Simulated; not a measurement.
# Hf3NbO: one candidate of a structure search, part 3 of 4

The task: take a trial cell of Hf3NbO to zero force and stress.

DFT PBE, scalar-relativistic, plane waves, PAW. The steps go on from the part before.

### Step 4. Full relaxation

The end of the coarse run is made exact in the group found at a tolerance of 0.06 Å and reduced to its primitive cell.

Input file input.yaml:

```yaml
crystal:
  lattice:
    - [5.7339707547, 0.0, 0.0]
    - [-2.8669853773, 4.9657643381, 0.0]
    - [0.0, 0.0, 3.931595093]
  atoms:
    - { symbol: Hf, position: [0.3865722639, 0.0, 0.0] }
    - { symbol: Hf, position: [0.0, 0.3865722639, 0.0] }
    - { symbol: Hf, position: [0.6134277361, 0.6134277361, 0.0] }
    - { symbol: Nb, position: [0.0, 0.0, 0.5] }
    - { symbol: O, position: [0.0, 0.0, 0.0] }
basis:
  ecutwfc: 420
kpoints:
  mp_grid: { grid: [12, 12, 10] }
hamiltonian:
  xc: pbe
scf:
  occupations: { method: gaussian, width: 0.1 }
output:
  forces: true
  stress: true
  eigenvalues: true
relax:
  adjacent_minimum: "off"
  f_tol: 0.01
  max_steps: 80
  cell: { stress_tol: 0.05 }
```

Command:

```bash
dft run input.yaml --threads 1 --pin off --max-ram 2560MiB --backend cpu --events-out ev --progress --plain --runs-dir out
```

What it wrote:

```text
Warning: RAYON_NUM_THREADS=1 ignored (pool sized by the plan → 1); use --threads N
Engine: dft, x86_64-unknown-linux-gnu
Pseudopotentials: kind: paw
Pseudopotential: Hf, paw, valence charge 26, recommended cutoff 420 eV (normal), Hf.paw
Pseudopotential: Nb, paw, valence charge 13, recommended cutoff 420 eV (normal), Nb.paw
Pseudopotential: O, paw, valence charge 6, recommended cutoff 420 eV (normal), O.paw
Functional definition: PBE
  parameter kappa = 0.804
  parameter beta = 0.06672455060314922
  exchange = pbe_x(kappa = kappa, mu = beta*pi^2/3)
  correlation = pbe_c(beta = beta)
Crystal: 5 atoms, lattice volume = 111.946 Å³
Basis set: ecut = 420 eV, 2221 PW (Γ), exchange–correlation on 80×80×54 points (8 copies of the dense FFT grid, shifted against one another)
Bands: 59, of which v1, the nominal top of the filled ones, is band 49 counted from 1 (48 counted from 0)
Symmetry: 12 space group operations
Space group: P-62m (ITA 189), of the structure as read, at distance tolerance 4.8e-5 Å
k-points: 114 of 1440 (time reversal used)
Non-local potential: Hf, projectors of the file, l = 0: 3, l = 1: 2, l = 2: 2, l = 3: 3
Non-local potential: Nb, projectors of the file, l = 0: 3, l = 1: 2, l = 2: 2, l = 3: 1
Non-local potential: O, projectors of the file, l = 0: 2, l = 1: 2, l = 2: 1
PAW form: soft (Blöchl's): semilocal exchange-correlation on the pseudo side does not see the compensation charge
PAW one-centre angular grid: Hf, 590 points (default); XC on 64 Gauss nodes
PAW one-centre angular grid: Nb, 590 points (default); XC on 64 Gauss nodes
PAW one-centre angular grid: O, 110 points (default); XC on 64 Gauss nodes
Initial density: superposition of atomic densities (neutral atoms: chi_scale 0, normalization atom), corrected by the library's trained network
Initial wavefunctions: pseudopotential atomic-orbital guess
Functional: x = pbe(κ = 0.804, μ = 0.2195149727645171), c = pbe(β = 0.06672455060314922)
SCF iter   1: F=—  HF=-52281.258217 eV  |F-HF|=—  |Δ(HF+E_count)|=         —  Δρ=8.51e-3  dr2=7.12e-2  ethr=1.77e-3  ⟨swp⟩=4.2  Hψ=21034  notcnv=0
preconditioner: auto → Kerker (q_TF=auto, 2.664 Å⁻¹)  [metal: Δε(μ)=0.007 eV  Ē_g=17.387 eV  σ=0.100 eV  W_gap=0.04  n_scr=32 (ndim 8)  ℏωp=33.1 eV  f_vac=0.000  D(μ)=6.54/eV (n_scr^D=58)]
SCF iter   2: F=—  HF=-52281.247929 eV  |F-HF|=—  |Δ(HF+E_count)|=   1.03e-2  Δρ=5.04e-3  dr2=2.86e-2  ethr=7.34e-5  ⟨swp⟩=1.3  Hψ=7857  notcnv=0
SCF iter   3: F=—  HF=-52281.242175 eV  |F-HF|=—  |Δ(HF+E_count)|=   5.75e-3  Δρ=8.11e-4  dr2=8.25e-4  ethr=2.95e-5  ⟨swp⟩=2.1  Hψ=7536  notcnv=0
SCF iter   4: F=—  HF=-52281.242171 eV  |F-HF|=—  |Δ(HF+E_count)|=   3.65e-6  Δρ=4.49e-4  dr2=2.14e-4  ethr=8.51e-7  ⟨swp⟩=2.0  Hψ=11888  notcnv=0
SCF iter   5: F=—  HF=-52281.242025 eV  |F-HF|=—  |Δ(HF+E_count)|=   1.47e-4  Δρ=1.88e-4  dr2=3.90e-5  ethr=2.21e-7  ⟨swp⟩=2.0  Hψ=11822  notcnv=0
SCF iter   6: F=—  HF=-52281.242533 eV  |F-HF|=—  |Δ(HF+E_count)|=   5.08e-4  Δρ=4.45e-5  dr2=2.51e-6  ethr=4.02e-8  ⟨swp⟩=2.0  Hψ=11387  notcnv=0
SCF iter   7: F=—  HF=-52281.242534 eV  |F-HF|=—  |Δ(HF+E_count)|=   4.59e-7  Δρ=1.13e-5  dr2=1.64e-7  ethr=2.59e-9  ⟨swp⟩=2.1  Hψ=11729  notcnv=0
SCF iter   8: F=-52281.242534 eV  HF=-52281.242534 eV  |F-HF|=3.01e-9  |Δ(HF+E_count)|=   7.96e-9  Δρ=2.90e-6  dr2=1.37e-8  ethr=1.03e-10  ⟨swp⟩=8.2  Hψ=26559  notcnv=0
SCF 1 converged in 8 iterations: F = -52281.242534 eV  dr2 = 1.37e-8
relax step   1: F+E_penalty+E_count = -52281.24253369 eV  Δ(F+E_penalty+E_count) = +0.000e0 eV  max|allowed force component| = 1.781e-2 eV/Å  Δτ_max = 0.0000 Å  P = -0.116 GPa  Ω = 111.946 Å³  (8 SCF iters, dr2 threshold 1.00e-7 eV, accepted)
Crystal: 5 atoms, lattice volume = 112.671 Å³
Initial density: handed on by an earlier stage of this run
Initial wavefunctions: those handed on with the density
iter 1 solved again at ethr=3.44e-5 eV; its pass at ethr=3.10e-3 eV (dr2=3.33e-2 eV) is discarded
SCF iter   1: F=—  HF=-52281.243129 eV  |F-HF|=—  |Δ(HF+E_count)|=         —  Δρ=2.94e-3  dr2=3.35e-2  ethr=3.44e-5  ⟨swp⟩=1.5  Hψ=23313  notcnv=0
preconditioner: auto → Kerker (q_TF=auto, 2.661 Å⁻¹)  [metal: Δε(μ)=0.007 eV  Ē_g=17.372 eV  σ=0.100 eV  W_gap=0.04  n_scr=32 (ndim 8)  ℏωp=33.0 eV  f_vac=0.000  D(μ)=6.42/eV (n_scr^D=58)]
SCF iter   2: F=—  HF=-52281.240539 eV  |F-HF|=—  |Δ(HF+E_count)|=   2.59e-3  Δρ=1.45e-3  dr2=8.87e-3  ethr=3.44e-5  ⟨swp⟩=1.0  Hψ=6726  notcnv=0
SCF iter   3: F=—  HF=-52281.239523 eV  |F-HF|=—  |Δ(HF+E_count)|=   1.02e-3  Δρ=2.48e-4  dr2=1.82e-4  ethr=9.14e-6  ⟨swp⟩=2.0  Hψ=7059  notcnv=0
SCF iter   4: F=—  HF=-52281.240008 eV  |F-HF|=—  |Δ(HF+E_count)|=   4.84e-4  Δρ=1.49e-4  dr2=2.40e-5  ethr=1.87e-7  ⟨swp⟩=2.0  Hψ=12285  notcnv=0
SCF iter   5: F=—  HF=-52281.239971 eV  |F-HF|=—  |Δ(HF+E_count)|=   3.70e-5  Δρ=5.70e-5  dr2=5.37e-6  ethr=2.47e-8  ⟨swp⟩=2.0  Hψ=12266  notcnv=0
SCF iter   6: F=-52281.239970 eV  HF=-52281.239970 eV  |F-HF|=1.89e-7  |Δ(HF+E_count)|=   1.03e-6  Δρ=1.43e-5  dr2=3.50e-7  ethr=5.15e-10  ⟨swp⟩=3.8  Hψ=27311  notcnv=0
SCF 2 converged in 6 iterations: F = -52281.239970 eV  dr2 = 3.50e-7
relax step   2: F+E_penalty+E_count = -52281.23996963 eV  Δ(F+E_penalty+E_count) = +2.564e-3 eV  max|allowed force component| = 7.648e-2 eV/Å  Δτ_max = 0.0105 Å  P = -0.363 GPa  Ω = 112.671 Å³  energy of the carried Pulay correction = -6.226e-4 eV  (6 SCF iters, dr2 threshold 5.00e-7 eV, rejected (line search))
Crystal: 5 atoms, lattice volume = 111.988 Å³
iter 1 solved again at ethr=2.03e-5 eV; its pass at ethr=3.10e-3 eV (dr2=1.97e-2 eV) is discarded
SCF iter   1: F=—  HF=-52281.244769 eV  |F-HF|=—  |Δ(HF+E_count)|=         —  Δρ=2.26e-3  dr2=1.97e-2  ethr=2.03e-5  ⟨swp⟩=1.1  Hψ=22307  notcnv=0
preconditioner: auto → Kerker (q_TF=auto, 2.664 Å⁻¹)  [metal: Δε(μ)=0.021 eV  Ē_g=17.365 eV  σ=0.100 eV  W_gap=0.12  n_scr=32 (ndim 8)  ℏωp=33.1 eV  f_vac=0.000  D(μ)=6.56/eV (n_scr^D=58)]
SCF iter   2: F=—  HF=-52281.243239 eV  |F-HF|=—  |Δ(HF+E_count)|=   1.53e-3  Δρ=1.14e-3  dr2=5.42e-3  ethr=2.03e-5  ⟨swp⟩=1.0  Hψ=6726  notcnv=0
SCF iter   3: F=—  HF=-52281.242615 eV  |F-HF|=—  |Δ(HF+E_count)|=   6.24e-4  Δρ=1.94e-4  dr2=1.01e-4  ethr=5.59e-6  ⟨swp⟩=2.0  Hψ=7108  notcnv=0
SCF iter   4: F=—  HF=-52281.242611 eV  |F-HF|=—  |Δ(HF+E_count)|=   3.09e-6  Δρ=1.20e-4  dr2=1.51e-5  ethr=1.05e-7  ⟨swp⟩=2.0  Hψ=12287  notcnv=0
SCF iter   5: F=—  HF=-52281.243093 eV  |F-HF|=—  |Δ(HF+E_count)|=   4.82e-4  Δρ=4.92e-5  dr2=3.13e-6  ethr=1.56e-8  ⟨swp⟩=2.0  Hψ=12274  notcnv=0
SCF iter   6: F=—  HF=-52281.243090 eV  |F-HF|=—  |Δ(HF+E_count)|=   2.78e-6  Δρ=1.32e-5  dr2=2.95e-7  ethr=3.23e-9  ⟨swp⟩=2.0  Hψ=10438  notcnv=0
SCF iter   7: F=—  HF=-52281.243090 eV  |F-HF|=—  |Δ(HF+E_count)|=   3.91e-8  Δρ=4.94e-6  dr2=4.22e-8  ethr=3.04e-10  ⟨swp⟩=2.0  Hψ=10147  notcnv=0
SCF iter   8: F=—  HF=-52281.243090 eV  |F-HF|=—  |Δ(HF+E_count)|=   1.73e-9  Δρ=1.44e-6  dr2=3.99e-9  ethr=4.35e-11  ⟨swp⟩=2.0  Hψ=7586  notcnv=0
SCF iter   9: F=—  HF=-52281.243090 eV  |F-HF|=—  |Δ(HF+E_count)|=  8.15e-10  Δρ=4.63e-7  dr2=3.96e-10  ethr=4.11e-12  ⟨swp⟩=2.0  Hψ=10332  notcnv=0
SCF iter  10: F=-52281.243090 eV  HF=-52281.243090 eV  |F-HF|=1.46e-11  |Δ(HF+E_count)|=  2.18e-11  Δρ=1.28e-7  dr2=2.52e-11  ethr=1.00e-12  ⟨swp⟩=4.2  Hψ=24029  notcnv=0
SCF 3 converged in 10 iterations: F = -52281.243090 eV  dr2 = 2.52e-11
relax step   3: F+E_penalty+E_count = -52281.24309025 eV  Δ(F+E_penalty+E_count) = -5.566e-4 eV  max|allowed force component| = 1.515e-2 eV/Å  Δτ_max = 0.0022 Å  P = -0.037 GPa  Ω = 111.988 Å³  energy of the carried Pulay correction = -3.539e-5 eV  (10 SCF iters, accepted)
Crystal: 5 atoms, lattice volume = 111.992 Å³
iter 1 solved again at ethr=4.75e-8 eV; its pass at ethr=3.10e-3 eV (dr2=4.60e-5 eV) is discarded
SCF iter   1: F=—  HF=-52281.242660 eV  |F-HF|=—  |Δ(HF+E_count)|=         —  Δρ=1.70e-4  dr2=4.52e-5  ethr=4.75e-8  ⟨swp⟩=2.0  Hψ=27151  notcnv=0
preconditioner: auto → Kerker (q_TF=auto, 2.664 Å⁻¹)  [metal: Δε(μ)=0.002 eV  Ē_g=17.364 eV  σ=0.100 eV  W_gap=0.01  n_scr=32 (ndim 8)  ℏωp=33.1 eV  f_vac=0.000  D(μ)=6.48/eV (n_scr^D=58)]
SCF iter   2: F=—  HF=-52281.243158 eV  |F-HF|=—  |Δ(HF+E_count)|=   4.98e-4  Δρ=8.93e-5  dr2=1.55e-5  ethr=4.66e-8  ⟨swp⟩=2.0  Hψ=10850  notcnv=0
SCF iter   3: F=—  HF=-52281.243155 eV  |F-HF|=—  |Δ(HF+E_count)|=   2.37e-6  Δρ=1.73e-5  dr2=8.59e-7  ethr=1.60e-8  ⟨swp⟩=2.0  Hψ=7242  notcnv=0
SCF iter   4: F=—  HF=-52281.243155 eV  |F-HF|=—  |Δ(HF+E_count)|=   1.69e-7  Δρ=7.44e-6  dr2=9.97e-8  ethr=8.85e-10  ⟨swp⟩=2.0  Hψ=7872  notcnv=0
iter 5 did not close the SCF: its close was put off for the readings that it lacked (scf_convergence_deferred on its scf_iter line)
SCF iter   5: F=-52281.243155 eV  HF=-52281.243155 eV  |F-HF|=2.39e-8  |Δ(HF+E_count)|=   1.68e-8  Δρ=2.63e-6  dr2=1.21e-8  ethr=1.03e-10  ⟨swp⟩=2.0  Hψ=10335  notcnv=0
SCF iter   6: F=-52281.243155 eV  HF=-52281.243155 eV  |F-HF|=5.82e-9  |Δ(HF+E_count)|=   6.10e-9  Δρ=1.67e-6  dr2=3.63e-9  ethr=1.24e-11  ⟨swp⟩=2.3  Hψ=22818  notcnv=0
SCF 4 converged in 6 iterations: F = -52281.243155 eV  dr2 = 3.63e-9
relax step   4: F+E_penalty+E_count = -52281.24315516 eV  Δ(F+E_penalty+E_count) = -6.491e-5 eV  max|allowed force component| = 7.037e-3 eV/Å  Δτ_max = 0.0011 Å  P = -0.064 GPa  Ω = 111.992 Å³  energy of the carried Pulay correction = -3.897e-5 eV  (6 SCF iters, dr2 threshold 7.76e-8 eV, accepted)
Crystal: 5 atoms, lattice volume = 111.882 Å³
iter 1 solved again at ethr=3.25e-7 eV; its pass at ethr=3.10e-3 eV (dr2=3.16e-4 eV) is discarded
SCF iter   1: F=—  HF=-52281.242874 eV  |F-HF|=—  |Δ(HF+E_count)|=         —  Δρ=3.88e-4  dr2=3.08e-4  ethr=3.25e-7  ⟨swp⟩=2.0  Hψ=27154  notcnv=0
preconditioner: auto → Kerker (q_TF=auto, 2.664 Å⁻¹)  [metal: Δε(μ)=0.004 eV  Ē_g=17.365 eV  σ=0.100 eV  W_gap=0.02  n_scr=32 (ndim 8)  ℏωp=33.1 eV  f_vac=0.000  D(μ)=6.44/eV (n_scr^D=58)]
SCF iter   2: F=—  HF=-52281.242852 eV  |F-HF|=—  |Δ(HF+E_count)|=   2.26e-5  Δρ=2.10e-4  dr2=1.05e-4  ethr=3.17e-7  ⟨swp⟩=1.0  Hψ=6726  notcnv=0
SCF iter   3: F=—  HF=-52281.242835 eV  |F-HF|=—  |Δ(HF+E_count)|=   1.63e-5  Δρ=3.69e-5  dr2=4.33e-6  ethr=1.08e-7  ⟨swp⟩=2.0  Hψ=7199  notcnv=0
SCF iter   4: F=—  HF=-52281.243334 eV  |F-HF|=—  |Δ(HF+E_count)|=   4.99e-4  Δρ=2.32e-5  dr2=4.52e-7  ethr=4.46e-9  ⟨swp⟩=2.3  Hψ=11959  notcnv=0
SCF iter   5: F=—  HF=-52281.243334 eV  |F-HF|=—  |Δ(HF+E_count)|=   1.76e-7  Δρ=1.14e-5  dr2=1.25e-7  ethr=4.66e-10  ⟨swp⟩=2.0  Hψ=12278  notcnv=0
SCF iter   6: F=-52281.243334 eV  HF=-52281.243334 eV  |F-HF|=7.79e-9  |Δ(HF+E_count)|=   3.42e-8  Δρ=3.95e-6  dr2=2.16e-8  ethr=8.34e-11  ⟨swp⟩=4.3  Hψ=23360  notcnv=0
SCF 5 converged in 6 iterations: F = -52281.243334 eV  dr2 = 2.16e-8
relax step   5: F+E_penalty+E_count = -52281.24333410 eV  Δ(F+E_penalty+E_count) = -1.789e-4 eV  max|allowed force component| = 5.829e-5 eV/Å  Δτ_max = 0.0022 Å  P = +0.007 GPa  Ω = 111.882 Å³  energy of the carried Pulay correction = +5.525e-5 eV  (6 SCF iters, dr2 threshold 8.09e-8 eV, accepted)
Initial wavefunctions: pseudopotential atomic-orbital guess (no wavefunctions were taken with the density)
iter 1 solved again at ethr=8.65e-8 eV; its pass at ethr=3.10e-3 eV (dr2=8.39e-5 eV) is discarded
SCF iter   1: F=—  HF=-52281.242797 eV  |F-HF|=—  |Δ(HF+E_count)|=         —  Δρ=1.46e-5  dr2=1.05e-7  ethr=8.65e-8  ⟨swp⟩=3.6  Hψ=39206  notcnv=0
SCF iter   2: F=—  HF=-52281.243305 eV  |F-HF|=—  |Δ(HF+E_count)|=   5.07e-4  Δρ=9.57e-6  dr2=3.85e-8  ethr=1.08e-10  ⟨swp⟩=3.2  Hψ=16801  notcnv=0
SCF iter   3: F=—  HF=-52281.243305 eV  |F-HF|=—  |Δ(HF+E_count)|=   5.38e-9  Δρ=6.32e-6  dr2=1.75e-8  ethr=3.97e-11  ⟨swp⟩=2.0  Hψ=6907  notcnv=0
SCF iter   4: F=—  HF=-52281.243305 eV  |F-HF|=—  |Δ(HF+E_count)|=   5.78e-9  Δρ=2.23e-6  dr2=3.03e-9  ethr=1.80e-11  ⟨swp⟩=2.0  Hψ=11753  notcnv=0
SCF iter   5: F=—  HF=-52281.243305 eV  |F-HF|=—  |Δ(HF+E_count)|=  4.80e-10  Δρ=1.62e-6  dr2=1.53e-9  ethr=3.12e-12  ⟨swp⟩=2.0  Hψ=9246  notcnv=0
SCF iter   6: F=—  HF=-52281.243305 eV  |F-HF|=—  |Δ(HF+E_count)|=  4.37e-11  Δρ=6.48e-7  dr2=2.70e-10  ethr=1.58e-12  ⟨swp⟩=2.0  Hψ=9290  notcnv=0
SCF iter   7: F=-52281.243305 eV  HF=-52281.243305 eV  |F-HF|=0.00e0  |Δ(HF+E_count)|=  4.37e-11  Δρ=1.58e-7  dr2=1.48e-11  ethr=1.00e-12  ⟨swp⟩=3.0  Hψ=24768  notcnv=0
SCF 6 converged in 7 iterations: F = -52281.243305 eV  dr2 = 1.48e-11
relax step   6: F+E_penalty+E_count = -52281.24330474 eV  Δ(F+E_penalty+E_count) = +2.936e-5 eV  max|allowed force component| = 5.438e-5 eV/Å  Δτ_max = 0.0000 Å  P = +0.006 GPa  Ω = 111.882 Å³  stress off target by 8.61e-3 GPa  SCF on the basis re-selected at this cell (its energy is not comparable with the rows above)  (7 SCF iters)
basis re-selected at this cell: Δ(F+E_penalty+E_count) = +2.936e-5 eV, ΔP = -0.001 GPa vs the last step (what re-selecting the basis moved, of the pressure what is left beyond the Pulay correction that the steps carried, after the strain that the cell walked since its last selection, with what the two solves' SCF thresholds leave and, on support functions, any second-order correction that the steps lacked; it is no measure of the basis error at this ecutwfc). This SCF's stress stands 8.61e-3 GPa from its target on what of the cell is left free (relax.cell.stress_tol is 5.00e-2 GPa) and its largest allowed force component is 5.44e-5 eV/Å (relax.f_tol is 1.00e-2 eV/Å): within both
SCF converged after 7 iterations
Free energy (F): -52281.243305 eV
Harris-Foulkes:  -52281.243305 eV  (|F-HF|=0.00e0)
Internal energy: -52281.211107 eV  (E = F + TS)
E sigma→0 (E₀):  -52281.227206 eV
Entropy (-TS):   -0.032198 eV (-6.440 meV/atom)
Fermi energy:    14.839854 eV
--- Per-component energies (eV) ---
  E_band       = -401.547039
  E_kinetic    = 1840.360716
  E_local      = -19621.179028  (includes V_loc(G=0)·N_el)
  E_nonlocal   = -3565.176784
  E_hartree    = 8958.950829
  E_xc         = -1145.452696
  E_vxc        = -1100.327553  (∫ρ·V_xc dr)
  E_paw        = -24013.273135  (= ΣΔE_a)
  E_vpaw       = 4126.871381  (= ΣTr[D̂ρ^β])
  E_aug_tail   = 0.002459  (compensation charges beyond the density's cutoff)
  E_ewald      = -14735.443467
  E_smearing   = -0.032198  (= −TS)
  E_closure    = -0.000000  (closes the sum)
  Σ components = -52281.243305   (vs F -52281.243305, Δ=0.00e0)
--- Forces (eV/Å), atoms counted from 1 ---
  atom   1  Hf    -0.00005438     0.00000000     0.00000000
  atom   2  Hf     0.00002719    -0.00004710    -0.00000000
  atom   3  Hf     0.00002719     0.00004710     0.00000000
  atom   4  Nb     0.00000000     0.00000000    -0.00000000
  atom   5  O     -0.00000000    -0.00000000    -0.00000000
  max |Σ_I F_I| component: 5.78e-17 eV/Å
--- Stress (GPa, compression-positive) ---
        0.008613      -0.000000       0.000000
       -0.000000       0.008613      -0.000000
        0.000000      -0.000000       0.000748
  P = ⅓ Tr σ = 0.0060 GPa (0.060 kbar)
--- Band table (eV; the first three rows and the last of 114) ---
  k-point 0: bands = ["-47.3730", "-47.3289", "-47.3289", "-39.8000", "-16.5998", "-16.3271", "-16.3271", "-16.2960", "-16.0967", "-15.9352", "-15.9352", "-15.9060", "-15.7586", "-15.7586", "-15.6303", "-15.6303", "-6.6562", "2.6473", "2.6547", "2.6622", "2.6622", "2.6687", "2.6687", "2.6701", "2.6701", "2.6705", "2.6837", "2.6837", "2.6889", "2.6889", "2.6923", "2.6985", "2.6985", "2.7000", "2.7039", "2.7039", "2.7083", "2.7125", "7.9847", "7.9847", "9.4370", "9.4466", "12.8734", "12.8734", "13.4232", "13.4232", "13.5173", "14.8060", "14.8060", "15.1726", "15.6205", "16.4329", "16.4329", "16.7119", "17.9020", "18.1925", "18.1925", "18.3178", "18.3178"]
  k-point 1: bands = ["-47.3728", "-47.3288", "-47.3288", "-39.7996", "-16.6673", "-16.3197", "-16.3197", "-16.2955", "-16.0745", "-15.9530", "-15.9530", "-15.8941", "-15.7524", "-15.7524", "-15.6287", "-15.6287", "-6.5330", "2.6477", "2.6542", "2.6621", "2.6621", "2.6689", "2.6689", "2.6699", "2.6699", "2.6706", "2.6837", "2.6837", "2.6887", "2.6887", "2.6922", "2.6986", "2.6986", "2.6988", "2.7037", "2.7037", "2.7091", "2.7126", "7.9024", "7.9024", "9.0617", "9.5614", "12.9659", "12.9659", "13.5091", "13.5643", "13.5643", "14.8693", "14.8693", "14.9613", "15.7284", "16.4320", "16.4320", "16.6964", "17.7634", "17.8746", "17.8746", "18.4009", "18.4009"]
  k-point 2: bands = ["-47.3726", "-47.3286", "-47.3286", "-39.7985", "-16.8136", "-16.2987", "-16.2987", "-16.2943", "-16.0517", "-15.9963", "-15.9963", "-15.8563", "-15.7398", "-15.7398", "-15.6256", "-15.6256", "-6.1992", "2.6488", "2.6531", "2.6619", "2.6619", "2.6692", "2.6692", "2.6696", "2.6696", "2.6707", "2.6838", "2.6838", "2.6881", "2.6881", "2.6920", "2.6956", "2.6991", "2.6991", "2.7031", "2.7031", "2.7110", "2.7126", "7.7036", "7.7036", "8.1546", "9.8902", "13.2312", "13.2312", "13.4617", "13.8955", "13.8955", "14.5887", "15.0335", "15.0335", "15.8580", "16.4113", "16.4113", "16.5968", "17.4440", "17.4440", "17.5628", "18.3829", "18.3829"]
  k-point 113: bands = ["-47.3493", "-47.3493", "-47.3295", "-39.7956", "-17.1565", "-16.2172", "-16.2172", "-16.1695", "-16.1695", "-15.9771", "-15.8859", "-15.8859", "-15.8603", "-15.7954", "-15.6264", "-15.6264", "-5.1917", "2.6487", "2.6487", "2.6562", "2.6562", "2.6628", "2.6639", "2.6639", "2.6675", "2.6850", "2.6868", "2.6878", "2.6878", "2.6908", "2.6928", "2.6931", "2.6931", "2.7058", "2.7058", "2.7116", "2.7116", "2.7253", "6.0084", "6.8813", "6.8813", "13.1289", "13.1538", "13.1538", "13.2328", "13.2328", "14.7677", "14.9144", "14.9144", "15.8997", "15.8997", "16.7966", "16.7966", "17.0121", "17.7127", "18.1841", "18.1841", "18.5814", "18.5814"]
--- Relaxed structure (5 steps of the walk, 4 accepted, 1 SCFs on fresh bases) ---
  F+E_penalty+E_count = -52281.24330474 eV   max|allowed force component| = 5.438e-5 eV/Å   (the final SCF, on the basis selected at the relaxed cell)
  cell:  # Å, volume = 111.8824 Å³
    - [5.7404173196789445, -2.890016049081072e-11, -2.2913556599536347e-34]
    - [-2.870208659814444, 4.971347227180592, -1.7723697712101644e-35]
    - [-1.5711071880968733e-34, -1.047404792064582e-34, 3.9205252598612663]
  atoms:
    - { symbol: Hf, position: [0.3867674261079657, 1.9591078105850887e-21, -8.018294130276587e-51] }
    - { symbol: Hf, position: [-6.62736346457156e-71, 0.3867674261079658, -6.681911775230489e-52] }
    - { symbol: Hf, position: [0.6132325738920341, 0.6132325738920341, -1.6036588260553174e-50] }
    - { symbol: Nb, position: [-5.380006263834785e-21, 4.366708118437816e-21, 0.5] }
    - { symbol: O, position: [-5.380006263834964e-21, 4.366708118438026e-21, 1.448908652612274e-70] }
```

It took 6.8 min on 1 thread of Intel Xeon at 2.70GHz, shared host; peak memory 0.8 GiB.

The steps of the relaxation:

| step | energy from step 1 (eV/cell) | largest force component (eV/Å) | pressure (GPa) | volume (Å³) |
| --- | --- | --- | --- | --- |
| 1 | 0.0000 | 0.0178 | -0.12 | 111.95 |
| 2 | 0.0026 | 0.0765 | -0.36 | 112.67 |
| 3 | -0.0006 | 0.0152 | -0.04 | 111.99 |
| 4 | -0.0006 | 0.0070 | -0.06 | 111.99 |
| 5 | -0.0008 | 0.0001 | 0.01 | 111.88 |
| 6 | -0.0008 | 0.0001 | 0.01 | 111.88 |

Step 1 is the start. Step 6 repeats the geometry before it on a plane-wave basis chosen anew for that cell, so its energy need not be comparable with the rows above. Step 2 was tried and not accepted.

|  | before | after | change |
| --- | --- | --- | --- |
| a (Å) | 5.734 | 5.740 | +0.1 % |
| b (Å) | 5.734 | 5.740 | +0.1 % |
| c (Å) | 3.932 | 3.921 | -0.3 % |
| volume (Å³/atom) | 22.39 | 22.38 | -0.1 % |
| shortest distance (Å) | 1.966 | 1.960 | -0.3 % |
| space group (0.01 Å) | P-62m | P-62m | same |

The run keeps the 12 symmetry operations of the start, so it could not have lowered the symmetry.

[end of part 3 of 4]
